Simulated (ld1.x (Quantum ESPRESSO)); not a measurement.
# F: generating and testing an ultrasoft potential

Task: generate the file, and judge it by its errors in other configurations, its logarithmic derivatives, its ghosts and its cutoff.

Program: ld1.x (Quantum ESPRESSO) 7.5. Reference atom: LDA (PW92), scalar-relativistic, spherical and spin-unpolarised. All values are calculated.

## (1) Starting point

Typed settings, in words:

| Item | Value |
| --- | --- |
| element | fluorine (F, Z = 9) |
| type | ultrasoft |
| frozen core | [He] |
| valence charge | 7 |
| reference configuration | 2s2 2p5 |
| partial waves | 2s (bound): rcut 0.80, rcutus 0.85 bohr; 2s channel at -1.55 Ry: rcut 0.80, rcutus 0.85 bohr; 2p (bound): rcut 0.80, rcutus 0.90 bohr; 2p channel at -0.3 Ry: rcut 0.80, rcutus 0.90 bohr; 3d channel at 0.5 Ry: rcut 0.85, rcutus 0.90 bohr; 3d channel at 1.45 Ry: rcut 0.85, rcutus 0.90 bohr |
| local potential | all-electron potential smoothed inside 0.75 bohr (lloc = -1) |
| core correction | Bessel-smoothed model core, default radius (core density twice the valence density) |
| augmentation charge | built from norm-conserving waves at rcut, not smoothed further |

## (2) Generating the potential

File F.in:

```
 &input
   title='F', zed=9., rel=1, dft='PW', iswitch=3,
   config='[He] 2s2 2p5 3d-2',
   nld=3, rlderiv=1.00, eminld=-4.0, emaxld=5.0, deld=0.02
 /
 &inputp
   pseudotype=3, tm=.true., lloc=-1, rcloc=0.75,
   nlcc=.true., new_core_ps=.true.,
   file_pseudopw='F.UPF', file_wfcaegen='ae.wfc', file_wfcncgen='nc.wfc', file_beta='beta', file_chi='chi', file_wfcusgen='us.wfc'
 /
6
2S  1  0   2.00   0.00  0.80  0.85  0.0
2S  1  0   0.00  -1.55  0.80  0.85  0.0
2P  2  1   5.00   0.00  0.80  0.90  0.0
2P  2  1   0.00  -0.30  0.80  0.90  0.0
3D  3  2  -2.00   0.50  0.85  0.90  0.0
3D  3  2  -2.00   1.45  0.85  0.90  0.0
 &test
   configts(1)='2s2 2p5'
 /
```

Command:

```
$ ld1.x < F.in > F.out
```

Output in F.out (without the banner and most projector matrices):

```text
     Program LD1 v.7.5
     --------------------------- All-electron run ----------------------------

     F
     scalar relativistic calculation

     atomic number is  9.00
     dft =PW   lsd =0 sic =0 latt =0  beta=0.20 tr2=1.0E-14
     Exchange-correlation= PW
                           (   1   4   0   0   0   0   0)
     mesh =1105 r(mesh) =  99.76081 a.u. xmin = -7.00 dx = 0.01250
     1 Ry =  13.60569312 eV, c = 137.03599908

     n l     nl                  e(Ry)          e(Ha)          e(eV)
     1 0     1S 1( 2.00)       -48.4315       -24.2158      -658.9448
     2 0     2S 1( 2.00)        -2.1792        -1.0896       -29.6490
     2 1     2P 1( 5.00)        -0.8302        -0.4151       -11.2953

     final scf error:  5.0E-15 reached in  40 iterations

     Etot =    -198.377594 Ry,     -99.188797 Ha,   -2699.064669 eV

     Ekin =     197.872565 Ry,      98.936283 Ha,    2692.193401 eV
     Encl =    -476.135291 Ry,    -238.067645 Ha,   -6478.150648 eV
     Eh   =      99.142751 Ry,      49.571376 Ha,    1348.905851 eV
     Exc  =     -19.257620 Ry,      -9.628810 Ha,    -262.013274 eV

     normalization and overlap integrals

     s(1S/1S) =  1.000000  <r> =   0.1772  <r2> =    0.0424  r(max) =   0.1154
     s(2S/2S) =  1.000000  <r> =   1.0100  <r2> =    1.2456  r(max) =   0.7713
     s(2P/2P) =  1.000000  <r> =   1.1044  <r2> =    1.6353  r(max) =   0.7066

     ------------------------ End of All-electron run ------------------------

     --------------------- Generating US pseudopotential ---------------------

      Generating local potential from pseudized AE potential:
      Matching radius rcloc =   0.7500

      Local pseudo, rcloc= 0.743 Estimated cut-off energy=    43.98 Ry

      Computing core charge for nlcc:

       r > 0.28 : true rho core
      Core charge pseudized with two Bessel functions
      Integrated core pseudo-charge :   1.45

      Wfc   2S  rcut= 0.801  Using Troullier-Martins method
      Wfc-us  2S rcutus= 0.842  Estimated cut-off energy=    63.95 Ry

      Wfc   2S  rcut= 0.801  Using Troullier-Martins method
      Wfc-us  2S rcutus= 0.842  Estimated cut-off energy=    65.19 Ry

      Wfc   2P  rcut= 0.801  Using Troullier-Martins method
      Wfc-us  2P rcutus= 0.907  Estimated cut-off energy=    92.71 Ry

      Wfc   2P  rcut= 0.801  Using Troullier-Martins method
      Wfc-us  2P rcutus= 0.907  Estimated cut-off energy=    94.29 Ry

      Wfc   3D  rcut= 0.842  Using Troullier-Martins method
      Wfc-us  3D rcutus= 0.907  Estimated cut-off energy=   123.53 Ry

      Wfc   3D  rcut= 0.842  Using Troullier-Martins method
      Wfc-us  3D rcutus= 0.907  Estimated cut-off energy=   124.35 Ry

     ------------------- End of pseudopotential generation -------------------

     [... the all-electron block is printed once more ...]


     Computing logarithmic derivative in   0.99655
     Computing logarithmic derivative in   0.99655
     Computing the partial wave expansion
     R is outside the sphere for l=    0 j= 0.00
     R is outside the sphere for l=    0 j= 0.00
     R is outside the sphere for l=    1 j= 0.00
     R is outside the sphere for l=    1 j= 0.00
     R is outside the sphere for l=    2 j= 0.00
     R is outside the sphere for l=    2 j= 0.00

     ---------------------- Testing the pseudopotential ----------------------

     F
     scalar relativistic calculation

     atomic number is  9.00   valence charge is  7.00
     dft =PW   lsd =0 sic =0 latt =0  beta=0.20 tr2=1.0E-14
     mesh =1105 r(mesh) =  99.76081 xmin = -7.00 dx = 0.01250

     n l     nl             e AE (Ry)        e PS (Ry)    De AE-PS (Ry)
     1 0     2S   1( 2.00)       -2.17916       -2.17920        0.00004
     2 1     2P   1( 5.00)       -0.83019       -0.83020        0.00002

     eps = 1.2E-15  iter =  4

     Etot =    -198.377594 Ry,     -99.188797 Ha,   -2699.064669 eV
     Etotps =   -53.455555 Ry,     -26.727778 Ha,    -727.299879 eV

     Ekin =      30.228559 Ry,      15.114279 Ha,     411.280495 eV
     Encl =    -115.745313 Ry,     -57.872656 Ha,   -1574.795202 eV
     Ehrt =      42.315274 Ry,      21.157637 Ha,     575.728634 eV
     Ecxc =     -14.549221 Ry,      -7.274611 Ha,    -197.952241 eV
     (Ecc =      -5.157510 Ry,      -2.578755 Ha,     -70.171493 eV)
     Epseu=       4.295146 Ry,       2.147573 Ha,      58.438435 eV

     ---------------------- End of pseudopotential test ----------------------
```

It took 1.8 s on 1 thread, shared host. This counts the later configuration tests of the new file too.

All-electron and pseudo partial waves u(r) = r·R(r), from the program's wave files:

```
r (bohr)    2s AE   2s PS
   0.045  -0.3610  0.1059
   0.090  -0.4526  0.2105
   0.135  -0.3928  0.3122
   0.180  -0.2536  0.4098
   0.225  -0.0791  0.5022
   0.270   0.1040  0.5883
   0.315   0.2799  0.6674
   0.360   0.4400  0.7389
   0.405   0.5800  0.8022
   0.450   0.6984  0.8574
   0.495   0.7954  0.9041
   0.540   0.8722  0.9427
   0.585   0.9306  0.9732
   0.630   0.9726  0.9961
   0.675   1.0003  1.0116
   0.720   1.0157  1.0200
   0.765   1.0207  1.0217
   0.810   1.0170  1.0170
   0.855   1.0060  1.0060
   0.900   0.9893  0.9893
   0.945   0.9679  0.9679
   0.990   0.9428  0.9428
   1.035   0.9149  0.9149
   1.080   0.8850  0.8850
   1.125   0.8536  0.8536
   1.170   0.8212  0.8212
```

(Part 1 of 2 ends here.)
